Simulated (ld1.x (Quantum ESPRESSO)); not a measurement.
# A TM potential for At, from input to tests

Aim: build the potential from the settings below, then test how well it stands in for the atom: other configurations, scattering, ghost states and the plane-wave cutoff that it needs.

Program: ld1.x (Quantum ESPRESSO) 7.5. Reference atom: PW91, scalar-relativistic, spherical and spin-unpolarised. All values are calculated.

## 1. The atom and the settings

The settings as typed:

* element: astatine (At, Z = 85)
* type: norm-conserving Troullier–Martins (Kleinman–Bylander form)
* frozen core: [Xe] 4f14 5d10
* valence charge: 7
* reference configuration: 6s2 6p5
* partial waves: 6s (bound): rc 1.45 bohr; 6p (bound): rc 2.30 bohr; 6d channel at 0.45 Ry: rc 1.95 bohr
* local potential: all-electron potential smoothed inside 1.15 bohr (lloc = -1)
* core correction: not asked for

The nodes and maxima of the atom's own shells, from an earlier all-electron run, set the scale for the radii.

All-electron outer shells of the reference configuration (PW91, scalar-relativistic, ld1.x):

| shell | level (eV) | outermost node (bohr) | outermost maximum (bohr) |
| --- | --- | --- | --- |
| 5p | -116.88 | 0.46 | 0.81 |
| 5d | -39.66 | 0.49 | 0.97 |
| 6s | -19.45 | 0.93 | 1.70 |
| 6p | -6.72 | 1.07 | 2.16 |

## 2. The generation run

Input file At.in:

```
 &input
   title='At', zed=85., rel=1, dft='PW91', iswitch=3,
   config='[Xe] 4f14 5d10 6s2 6p5 6d-2',
   nld=3, rlderiv=2.50, eminld=-3.0, emaxld=5.0, deld=0.02
 /
 &inputp
   pseudotype=2, tm=.true., lloc=-1, rcloc=1.15,
   nlcc=.false.,
   file_pseudopw='At.UPF', file_wfcaegen='ae.wfc', file_wfcncgen='nc.wfc', file_beta='beta', file_chi='chi'
 /
3
6S  1  0   2.00   0.00  1.45  1.45  0.0
6P  2  1   5.00   0.00  2.30  2.30  0.0
6D  3  2  -2.00   0.45  1.95  1.95  0.0
 &test
   configts(1)='6s2 6p5'
 /
```

Started as:

```console
$ ld1.x < At.in > At.out
```

The output, At.out (without the banner and most projector matrices):

```text
     Program LD1 v.7.5
     --------------------------- All-electron run ----------------------------

     At
     scalar relativistic calculation

     atomic number is 85.00
     dft =PW91   lsd =0 sic =0 latt =0  beta=0.20 tr2=1.0E-14
     Exchange-correlation= PW91
                           (   1   4   2   2   0   0   0)
     mesh =1285 r(mesh) = 100.21809 a.u. xmin = -7.00 dx = 0.01250
     1 Ry =  13.60569312 eV, c = 137.03599908

     n l     nl                  e(Ry)          e(Ha)          e(eV)
     1 0     1S 1( 2.00)     -7052.3483     -3526.1741    -95952.0867
     2 0     2S 1( 2.00)     -1278.5094      -639.2547    -17395.0060
     2 1     2P 1( 6.00)     -1086.9971      -543.4985    -14789.3489
     3 0     3S 1( 2.00)      -311.9394      -155.9697     -4244.1524
     3 1     3P 1( 6.00)      -257.6295      -128.8147     -3505.2273
     4 0     4S 1( 2.00)       -73.4677       -36.7338      -999.5786
     4 1     4P 1( 6.00)       -55.6883       -27.8442      -757.6786
     3 2     3D 1(10.00)      -204.8693      -102.4346     -2787.3888
     5 0     5S 1( 2.00)       -13.7158        -6.8579      -186.6129
     5 1     5P 1( 6.00)        -8.5904        -4.2952      -116.8786
     4 2     4D 1(10.00)       -35.9242       -17.9621      -488.7730
     4 3     4F 1(14.00)       -14.3023        -7.1512      -194.5930
     5 2     5D 1(10.00)        -2.9151        -1.4575       -39.6616
     6 0     6S 1( 2.00)        -1.4295        -0.7147       -19.4491
     6 1     6P 1( 5.00)        -0.4938        -0.2469        -6.7183

     final scf error:  8.8E-15 reached in  33 iterations

     Etot =  -45739.875197 Ry,  -22869.937599 Ha, -622322.705420 eV

     Ekin =   52292.711703 Ry,   26146.355852 Ha,  711478.588004 eV
     Encl = -114644.535776 Ry,  -57322.267888 Ha,-1559818.372001 eV
     Eh   =   17438.225267 Ry,    8719.112633 Ha,  237259.141591 eV
     Exc  =    -826.276391 Ry,    -413.138196 Ha,  -11242.063013 eV

     normalization and overlap integrals

     s(1S/1S) =  1.000000  <r> =   0.0153  <r2> =    0.0003  r(max) =   0.0093
     s(2S/2S) =  1.000000  <r> =   0.0643  <r2> =    0.0049  r(max) =   0.0541
     s(2P/2P) =  1.000000  <r> =   0.0588  <r2> =    0.0042  r(max) =   0.0454
     s(3S/3S) =  1.000000  <r> =   0.1659  <r2> =    0.0315  r(max) =   0.1526
     s(3P/3P) =  1.000000  <r> =   0.1685  <r2> =    0.0329  r(max) =   0.1545
     s(4S/4S) =  1.000000  <r> =   0.3632  <r2> =    0.1488  r(max) =   0.3438
     s(4P/4P) =  1.000000  <r> =   0.3884  <r2> =    0.1713  r(max) =   0.3614
     s(3D/3D) =  1.000000  <r> =   0.1528  <r2> =    0.0273  r(max) =   0.1249
     s(5S/5S) =  1.000000  <r> =   0.7883  <r2> =    0.6953  r(max) =   0.7370
     s(5P/5P) =  1.000000  <r> =   0.8949  <r2> =    0.9009  r(max) =   0.8145
     s(4D/4D) =  1.000000  <r> =   0.4064  <r2> =    0.1903  r(max) =   0.3706
     s(4F/4F) =  1.000000  <r> =   0.4177  <r2> =    0.2071  r(max) =   0.3270
     s(5D/5D) =  1.000000  <r> =   1.1227  <r2> =    1.4480  r(max) =   0.9703
     s(6S/6S) =  1.000000  <r> =   1.9520  <r2> =    4.2964  r(max) =   1.7029
     s(6P/6P) =  1.000000  <r> =   2.6335  <r2> =    7.9862  r(max) =   2.1594

     ------------------------ End of All-electron run ------------------------

     --------------------- Generating NC pseudopotential ---------------------

      Generating local potential from pseudized AE potential:
      Matching radius rcloc =   1.1500

      Local pseudo, rcloc= 1.142 Estimated cut-off energy=    19.24 Ry

      Wfc   6S  rcut= 1.466  Using Troullier-Martins method

      Wfc   6P  rcut= 2.299  Using Troullier-Martins method

      Wfc   6D  rcut= 1.930  Using Troullier-Martins method

     ------------------- End of pseudopotential generation -------------------

     [... the all-electron block is printed once more ...]


     Computing logarithmic derivative in   2.49333
     Message from routine run_pseudo:
     Warning: convergence not achieved
     Computing logarithmic derivative in   2.49333
     Computing the partial wave expansion
     R is outside the sphere for l=    0 j= 0.00
     R is outside the sphere for l=    1 j= 0.00
     R is outside the sphere for l=    2 j= 0.00

     ---------------------- Testing the pseudopotential ----------------------

     At
     scalar relativistic calculation

     atomic number is 85.00   valence charge is  7.00
     dft =PW91   lsd =0 sic =0 latt =0  beta=0.20 tr2=1.0E-14
     mesh =1285 r(mesh) = 100.21809 xmin = -7.00 dx = 0.01250

     n l     nl             e AE (Ry)        e PS (Ry)    De AE-PS (Ry)
     1 0     6S   1( 2.00)       -1.42948       -1.42948       -0.00000
     2 1     6P   1( 5.00)       -0.49379       -0.49379        0.00000

     eps = 1.4E-10  iter =201

     Etot =  -45739.875197 Ry,  -22869.937599 Ha, -622322.705420 eV
     Etotps =   -22.225177 Ry,     -11.112588 Ha,    -302.388936 eV

     Ekin =       5.857025 Ry,       2.928512 Ha,      79.688881 eV
     Encl =     -49.819661 Ry,     -24.909830 Ha,    -677.831017 eV
     Ehrt =      18.123756 Ry,       9.061878 Ha,     246.586263 eV
     Ecxc =      -4.183624 Ry,      -2.091812 Ha,     -56.921103 eV
     Epseu=       7.797327 Ry,       3.898664 Ha,     106.088040 eV

     ---------------------- End of pseudopotential test ----------------------
```

Wall time 5.7 s (1 thread, shared host). (Generation and the later configuration tests together.)

Partial waves on a coarse radial grid (AE all-electron, PS pseudo):

| r (bohr) | 6p AE | 6p PS | 6s AE | 6s PS |
| --- | --- | --- | --- | --- |
| 0.115 | -0.1485 | 0.0025 | -0.2048 | 0.0645 |
| 0.230 | 0.1234 | 0.0099 | 0.2031 | 0.1231 |
| 0.345 | 0.1878 | 0.0226 | 0.2070 | 0.1710 |
| 0.460 | -0.0337 | 0.0409 | -0.1646 | 0.2059 |
| 0.575 | -0.2451 | 0.0653 | -0.4115 | 0.2303 |
| 0.690 | -0.3323 | 0.0966 | -0.4195 | 0.2510 |
| 0.805 | -0.3011 | 0.1354 | -0.2579 | 0.2777 |
| 0.920 | -0.1929 | 0.1820 | -0.0207 | 0.3212 |
| 1.035 | -0.0484 | 0.2365 | 0.2233 | 0.3913 |
| 1.150 | 0.1035 | 0.2980 | 0.4364 | 0.4920 |
| 1.265 | 0.2458 | 0.3648 | 0.6033 | 0.6120 |
| 1.380 | 0.3696 | 0.4339 | 0.7218 | 0.7220 |
| 1.495 | 0.4717 | 0.5013 | 0.7966 | 0.7966 |
| 1.610 | 0.5521 | 0.5630 | 0.8349 | 0.8349 |
| 1.725 | 0.6124 | 0.6150 | 0.8445 | 0.8445 |
| 1.840 | 0.6547 | 0.6548 | 0.8321 | 0.8321 |
| 1.955 | 0.6817 | 0.6815 | 0.8040 | 0.8040 |
| 2.070 | 0.6958 | 0.6958 | 0.7650 | 0.7650 |
| 2.185 | 0.6995 | 0.6995 | 0.7192 | 0.7192 |
| 2.300 | 0.6946 | 0.6946 | 0.6695 | 0.6695 |
| 2.415 | 0.6830 | 0.6830 | 0.6182 | 0.6182 |
| 2.530 | 0.6661 | 0.6661 | 0.5670 | 0.5670 |
| 2.645 | 0.6454 | 0.6454 | 0.5171 | 0.5171 |
| 2.760 | 0.6217 | 0.6217 | 0.4694 | 0.4694 |
| 2.875 | 0.5961 | 0.5961 | 0.4243 | 0.4243 |
| 2.990 | 0.5692 | 0.5692 | 0.3821 | 0.3821 |

## 3. Transferability test

Input file At.test.in:

```
 &input
   title='At', zed=85., rel=1, dft='PW91', iswitch=2,
   config='[Xe] 4f14 5d10 6s2 6p5 6d-2'
 /
 &test
   file_pseudo='At.UPF', nconf=8,
   configts(1)='6s2 6p5',
   configts(2)='6s2 6p4',
   configts(3)='6s2 6p3',
   configts(4)='6s2 6p2',
   configts(5)='6s1 6p5',
   configts(6)='6s2 6p5.3',
   configts(7)='6s1 6p6',
   configts(8)='6s2 6p4.5'
 /
```

Started as:

```console
$ ld1.x < At.test.in > At.test.out
```

At.test.out, the pseudopotential blocks, each with the warnings that came before it:

```text
     Warning: convergence not achieved
     ---------------------- Testing the pseudopotential ----------------------

     At
     scalar relativistic calculation

     atomic number is 85.00   valence charge is  7.00
     dft =PW91   lsd =0 sic =0 latt =0  beta=0.20 tr2=1.0E-14
     mesh =1285 r(mesh) = 100.21809 xmin = -7.00 dx = 0.01250

     n l     nl             e AE (Ry)        e PS (Ry)    De AE-PS (Ry)
     1 0     6S   1( 2.00)       -1.42948       -1.42948       -0.00000
     2 1     6P   1( 5.00)       -0.49379       -0.49379        0.00000

     eps = 1.7E-09  iter =201

     Etot =  -45739.875197 Ry,  -22869.937599 Ha, -622322.705420 eV
     Etotps =   -22.225177 Ry,     -11.112588 Ha,    -302.388936 eV

     Ekin =       5.857025 Ry,       2.928512 Ha,      79.688881 eV
     Encl =     -49.819661 Ry,     -24.909830 Ha,    -677.831017 eV
     Ehrt =      18.123756 Ry,       9.061878 Ha,     246.586263 eV
     Ecxc =      -4.183624 Ry,      -2.091812 Ha,     -56.921103 eV
     Epseu=       7.797327 Ry,       3.898664 Ha,     106.088040 eV

     ---------------------- End of pseudopotential test ----------------------

     Warning: convergence not achieved
     ---------------------- Testing the pseudopotential ----------------------

     At
     [...]
     n l     nl             e AE (Ry)        e PS (Ry)    De AE-PS (Ry)
     1 0     6S   1( 2.00)       -2.05454       -2.05447       -0.00006
     2 1     6P   1( 4.00)       -1.06807       -1.06786       -0.00021

     eps = 3.8E-10  iter =201

     Etot =  -45739.100367 Ry,  -22869.550184 Ha, -622312.163318 eV
     Etotps =   -21.450072 Ry,     -10.725036 Ha,    -291.843101 eV
     dEtot_ae =       0.774830 Ry
     dEtot_ps =       0.775105 Ry,   Delta E=      -0.000274 Ry

     [...]
     ---------------------- End of pseudopotential test ----------------------

     Warning: convergence not achieved
     ---------------------- Testing the pseudopotential ----------------------

     At
     [...]
     n l     nl             e AE (Ry)        e PS (Ry)    De AE-PS (Ry)
     1 0     6S   1( 2.00)       -2.74440       -2.74444        0.00004
     2 1     6P   1( 3.00)       -1.70169       -1.70119       -0.00050

     eps = 1.2E-08  iter =201

     Etot =  -45737.720472 Ry,  -22868.860236 Ha, -622293.388890 eV
     Etotps =   -20.069819 Ry,     -10.034910 Ha,    -273.063799 eV
     dEtot_ae =       2.154725 Ry
     dEtot_ps =       2.155358 Ry,   Delta E=      -0.000633 Ry

     [...]
     ---------------------- End of pseudopotential test ----------------------

     Warning: convergence not achieved
     ---------------------- Testing the pseudopotential ----------------------

     At
     [...]
     n l     nl             e AE (Ry)        e PS (Ry)    De AE-PS (Ry)
     1 0     6S   1( 2.00)       -3.48389       -3.48382       -0.00008
     2 1     6P   1( 2.00)       -2.38127       -2.37972       -0.00155

     eps = 1.6E-10  iter =201

     Etot =  -45735.683455 Ry,  -22867.841728 Ha, -622265.673864 eV
     Etotps =   -18.032656 Ry,      -9.016328 Ha,    -245.346779 eV
     dEtot_ae =       4.191742 Ry
     dEtot_ps =       4.192521 Ry,   Delta E=      -0.000779 Ry

     [...]
     ---------------------- End of pseudopotential test ----------------------

     Warning: convergence not achieved
     ---------------------- Testing the pseudopotential ----------------------

     At
     [...]
     n l     nl             e AE (Ry)        e PS (Ry)    De AE-PS (Ry)
     1 0     6S   1( 1.00)       -2.12816       -2.12526       -0.00290
     2 1     6P   1( 5.00)       -1.12061       -1.12044       -0.00018

     eps = 2.7E-09  iter =201

     Etot =  -45738.103449 Ry,  -22869.051724 Ha, -622298.599551 eV
     Etotps =   -20.453989 Ry,     -10.226995 Ha,    -278.290704 eV
     dEtot_ae =       1.771749 Ry
     dEtot_ps =       1.771187 Ry,   Delta E=       0.000561 Ry

     [...]
     ---------------------- End of pseudopotential test ----------------------

     Warning: convergence not achieved
     ---------------------- Testing the pseudopotential ----------------------

     At
     [...]
     n l     nl             e AE (Ry)        e PS (Ry)    De AE-PS (Ry)
     1 0     6S   1( 2.00)       -1.25838       -1.25842        0.00004
     2 1     6P   1( 5.30)       -0.33632       -0.33638        0.00007

     eps = 1.4E-09  iter =201

     Etot =  -45739.999455 Ry,  -22869.999728 Ha, -622324.396033 eV
     Etotps =   -22.349503 Ry,     -11.174752 Ha,    -304.080481 eV
     dEtot_ae =      -0.124258 Ry
     dEtot_ps =      -0.124326 Ry,   Delta E=       0.000069 Ry

     [...]
     ---------------------- End of pseudopotential test ----------------------

     Warning: convergence not achieved
     ---------------------- Testing the pseudopotential ----------------------

     At
     [...]
     n l     nl             e AE (Ry)        e PS (Ry)    De AE-PS (Ry)
     1 0     6S   1( 1.00)       -1.49889       -1.49635       -0.00254
     2 1     6P   1( 6.00)       -0.53943       -0.53939       -0.00004

     eps = 1.5E-10  iter =201

     Etot =  -45738.927671 Ry,  -22869.463836 Ha, -622309.813670 eV
     Etotps =   -21.278481 Ry,     -10.639240 Ha,    -289.508481 eV
     dEtot_ae =       0.947526 Ry
     dEtot_ps =       0.946696 Ry,   Delta E=       0.000830 Ry

     [...]
     ---------------------- End of pseudopotential test ----------------------

     Warning: convergence not achieved
     ---------------------- Testing the pseudopotential ----------------------

     At
     [...]
     n l     nl             e AE (Ry)        e PS (Ry)    De AE-PS (Ry)
     1 0     6S   1( 2.00)       -1.73258       -1.73252       -0.00006
     2 1     6P   1( 4.50)       -0.77236       -0.77226       -0.00011

     eps = 5.4E-10  iter =201

     Etot =  -45739.559592 Ry,  -22869.779796 Ha, -622318.411389 eV
     Etotps =   -21.909443 Ry,     -10.954722 Ha,    -298.093164 eV
     dEtot_ae =       0.315605 Ry
     dEtot_ps =       0.315733 Ry,   Delta E=      -0.000128 Ry

     [...]
     ---------------------- End of pseudopotential test ----------------------
```

Energies count from the reference configuration 6s2 6p5; the error is all-electron less pseudo. A star marks tests that logged a warning.

| valence configuration | charge | ΔE all-electron (eV) | error AE − PS (meV) |
| --- | --- | --- | --- |
| 6s2 6p4 * | +1 | 10.542 | -3.7 |
| 6s2 6p3 * | +2 | 29.317 | -8.6 |
| 6s2 6p2 * | +3 | 57.032 | -11 |
| 6s1 6p5 * | +1 | 24.106 | +7.6 |
| 6s2 6p5.3 * | -0.3 | -1.691 | +0.9 |
| 6s1 6p6 * | 0 | 12.892 | +11 |
| 6s2 6p4.5 * | +0.5 | 4.294 | -1.7 |

## 4. Logarithmic derivatives

Taken from the files of the generation run. The phase is arctan(r·u′/u) with u = r·R, unwrapped, with energies in Ry. A pole is an energy at which the radial function vanishes at the test radius. The pseudo phase is shifted by a multiple of π to meet the all-electron one at the reference energy. Levels narrower than the energy grid can be missing from the poles. The last column is the largest difference on the grid between −1 and +1 Ry.

| channel | radius (bohr) | reference (Ry) | poles AE | poles PS | window around the reference with phases within 0.05 rad (Ry) | largest difference near zero (rad) |
| --- | --- | --- | --- | --- | --- | --- |
| s | 2.49 | -1.43 | -0.34 | -0.38, 2.32 | below 0.8 | 0.054 |
| p | 2.49 | -0.49 | 1.64 | 1.50 | below 2.8 | 0.008 |
| d | 2.49 | 0.45 | -2.83, 4.66 | -1.08 | -0.7 to 1.1 | 0.082 |

Phases (rad) along the scan:

| E (Ry) | d AE | d PS | p AE | p PS |
| --- | --- | --- | --- | --- |
| -3.00 | 0.161 | 1.327 | 1.273 | 1.271 |
| -2.52 | -1.733 | 1.301 | 1.225 | 1.222 |
| -2.04 | -1.793 | 1.262 | 1.148 | 1.145 |
| -1.56 | -1.835 | 1.177 | 1.004 | 1.000 |
| -1.08 | -1.880 | -1.564 | 0.655 | 0.651 |
| -0.60 | -1.941 | -1.902 | -0.265 | -0.265 |
| -0.12 | -2.035 | -2.025 | -1.049 | -1.051 |
| 0.36 | -2.203 | -2.202 | -1.332 | -1.337 |
| 0.84 | -2.567 | -2.555 | -1.460 | -1.468 |
| 1.32 | -3.337 | -3.259 | -1.535 | -1.547 |
| 1.80 | -4.034 | -3.942 | -1.587 | -1.605 |
| 2.28 | -4.344 | -4.275 | -1.629 | -1.658 |
| 2.76 | -4.493 | -4.438 | -1.668 | -1.715 |
| 3.24 | -4.580 | -4.531 | -1.708 | -1.792 |
| 3.72 | -4.637 | -4.592 | -1.753 | -1.931 |
| 4.20 | -4.679 | -4.636 | -1.810 | -2.343 |
| 4.68 | -4.714 | -4.670 | -1.895 | -3.749 |

## 5. Plane-wave convergence, by spherical Bessel functions

A separate test, outside the generator: the pseudo-atom's Hamiltonian at the reference potential is diagonalised in spherical Bessel functions j_l(qr) that vanish at 20 bohr, with q² up to the cutoff.

All-electron valence levels (Ry): 6s -1.4295, 6p -0.4938. The lowest levels of each channel (Ry) by cutoff; the last column sums, over occupied levels, occupation times the distance from the level at 400 Ry. A positive value at high cutoff is not a bound level.

| cutoff (Ry) | s #1 | s #2 | p #1 | p #2 | d #1 | f #1 | Σ f·Δε (mRy) |
| --- | --- | --- | --- | --- | --- | --- | --- |
| 8 | -1.4260 | -0.0522 | -0.4869 | 0.0267 | 0.0578 | 0.1182 | 41.4 |
| 12 | -3.3536 | -1.0028 | -0.4903 | 0.0267 | 0.0566 | 0.1182 | 870.8 |
| 21 | -11.8534 | -1.3394 | -3.0308 | -0.4920 | 0.0549 | 0.1182 | 188.9 |
| 30 | -16.3405 | -1.4042 | -7.3452 | -0.4936 | 0.0538 | 0.1182 | 51.7 |
| 40 | -19.1032 | -1.4232 | -9.6479 | -0.4938 | 0.0503 | 0.1182 | 12.6 |
| 55 | -20.2098 | -1.4245 | -11.3141 | -0.4938 | -0.0112 | 0.1182 | 10.0 |
| 70 | -20.5024 | -1.4275 | -11.9220 | -0.4938 | -0.5233 | 0.1182 | 3.9 |
| 90 | -20.6435 | -1.4280 | -12.1775 | -0.4938 | -0.9951 | 0.1182 | 2.9 |
| 120 | -20.7045 | -1.4290 | -12.2504 | -0.4938 | -1.1300 | 0.1182 | 0.9 |
| 160 | -20.7093 | -1.4292 | -12.2576 | -0.4938 | -1.1410 | 0.1182 | 0.4 |
| 400 | -20.7097 | -1.4295 | -12.2579 | -0.4938 | -1.1416 | 0.1182 | 0.0 |

The sum stays within 10 mRy from 55 Ry and within 1 mRy from 120 Ry. The sum leaves out empty levels, which can need more. Ghost test: ghost states, bound below the all-electron valence or empty levels of the same l: s at -281.8 eV, p at -166.8 eV, d at -15.5 eV.

## 6. What came out

| quantity | value |
| --- | --- |
| cutoffs for 10 and 1 mRy, occupied levels | 55 Ry and 120 Ry |
| bound ghosts | s at -281.77 eV, p at -166.78 eV, d at -15.53 eV |
| largest test error (AE − PS) | +11 meV, for 6s1 6p6 (one of 8 tests with a warning) |
| largest phase difference near zero energy, channels read | 0.082 rad |

**Reading.** A bound ghost (s, p, d) makes it unfit for use: electrons can fall into a state that the atom doesn't have. By total energies transferability is good: the largest error is 11 meV on 12.9 eV, for 6s1 6p6. Atomic tests can pass in spite of a ghost, since they solve only for the levels asked. It counts as of middling hardness, with 55 Ry needed at the looser tolerance. The slowest occupied level is 6s: taken alone it needs 110 Ry to come within 1 mRy, against 25 Ry for 6p. Near zero energy the largest phase difference among the channels read is 0.08 rad, in the d channel. These are tests on the free atom; a crystal test is still owed.
